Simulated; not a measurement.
# Si4Hg: from a guess to a relaxed structure

The task: take a trial cell of Si4Hg to zero force and stress.

Method: DFT PBE, scalar-relativistic, plane waves, PAW.

## Step 1: The starting structure

The structure is cubic, space group Im-3m (No. 229). Conventional cell: a = 5.536 Å, b = 5.536 Å, c = 5.536 Å, α = 90.00°, β = 90.00°, γ = 90.00°. Si (site symmetry -3m) is surrounded by 2 Hg at 2.40 Å. Hg (site symmetry m-3m) has 8 Si at 2.40 Å as nearest neighbours.

Structure file:

```cif
data_structure
_symmetry_space_group_name_H-M 'Im-3m'
_symmetry_Int_Tables_number 229
_cell_length_a 5.5360
_cell_length_b 5.5360
_cell_length_c 5.5360
_cell_angle_alpha 90.000
_cell_angle_beta 90.000
_cell_angle_gamma 90.000
_cell_volume 169.66
loop_
_atom_site_label
_atom_site_type_symbol
_atom_site_symmetry_multiplicity
_atom_site_Wyckoff_symbol
_atom_site_fract_x
_atom_site_fract_y
_atom_site_fract_z
_atom_site_occupancy
Si1 Si 8 c 0.25000 0.25000 0.25000 1
Hg1 Hg 2 a 0.00000 0.00000 0.00000 1
```

Recipe of the guess: random cell by space group and Wyckoff sites (Im-3m, No. 229). Lengths come from tabulated atomic sizes and are only a guess.

## Step 2: A first look at the guess

Input file input.yaml:

```yaml
crystal:
  lattice:
    - [-2.76797663, 2.76797663, 2.76797663]
    - [2.76797663, -2.76797663, 2.76797663]
    - [2.76797663, 2.76797663, -2.76797663]
  atoms:
    - { symbol: Si, position: [0.5, 0.5, 0.5] }
    - { symbol: Si, position: [0.0, 0.0, 0.5] }
    - { symbol: Si, position: [0.0, 0.5, 0.0] }
    - { symbol: Si, position: [0.5, 0.0, 0.0] }
    - { symbol: Hg, position: [0.0, 0.0, 0.0] }
basis:
  ecutwfc: 420
kpoints:
  mp_grid: { grid: [4, 4, 4] }
hamiltonian:
  xc: pbe
scf:
  occupations: { method: gaussian, width: 0.1 }
  lower_state_search: "off"
output:
  forces: true
  stress: true
  eigenvalues: true
```

Launch:

```sh
dft run input.yaml --threads 1 --pin off --max-ram 2048MiB --backend cpu --events-out ev --progress --plain --runs-dir out
```

The log of the run (excerpt; [...] marks lines left out):

```text
Warning: RAYON_NUM_THREADS=1 ignored (pool sized by the plan → 1); use --threads N
[...]
Pseudopotentials: kind: paw
Pseudopotential: Si, paw, valence charge 4, recommended cutoff 420 eV (normal), Si.paw
Pseudopotential: Hg, paw, valence charge 20, recommended cutoff 420 eV (normal), Hg.paw
Functional definition: PBE
[...]
Crystal: 5 atoms, lattice volume = 84.830 Å³
Basis set: ecut = 420 eV, 1601 PW (Γ), exchange–correlation on 72×72×72 points (8 copies of the dense FFT grid, shifted against one another)
Bands: 23, of which v1, the nominal top of the filled ones, is band 18 counted from 1 (17 counted from 0)
Symmetry: 48 space group operations
Space group: Im-3m (ITA 229), of the structure as read, at distance tolerance 4.4e-5 Å
[...]
SCF converged after 6 iterations
Free energy (F): -16349.442301 eV
[...]
E sigma→0 (E₀):  -16349.438409 eV
Entropy (-TS):   -0.007783 eV (-1.557 meV/atom)
Fermi energy:    11.514121 eV
[...]
--- Forces (eV/Å), atoms counted from 1 ---
  atom   1  Si    -0.00000000    -0.00000000    -0.00000000
  atom   2  Si    -0.00000000     0.00000000    -0.00000000
  atom   3  Si    -0.00000000     0.00000000    -0.00000000
  atom   4  Si    -0.00000000     0.00000000    -0.00000000
  atom   5  Hg    -0.00000000     0.00000000     0.00000000
[...]
--- Stress (GPa, compression-positive) ---
       27.979070      -0.000000      -0.000000
       -0.000000      27.979070       0.000000
        0.000000      -0.000000      27.979070
  P = ⅓ Tr σ = 27.9791 GPa (279.791 kbar)
--- Band table (eV; the first three rows and the last of 8) ---
[... band rows left out ...]
[...]
```

Run time: 2.1 s. Hardware: 1 thread of Arm Neoverse V1, shared host; peak memory 0.31 GiB.

Read-out: pressure 28.0 GPa, largest force 0.00 eV/Å, gap on this mesh none (metal). A cheap, loose relaxation comes first.

[end of part 1 of 3]
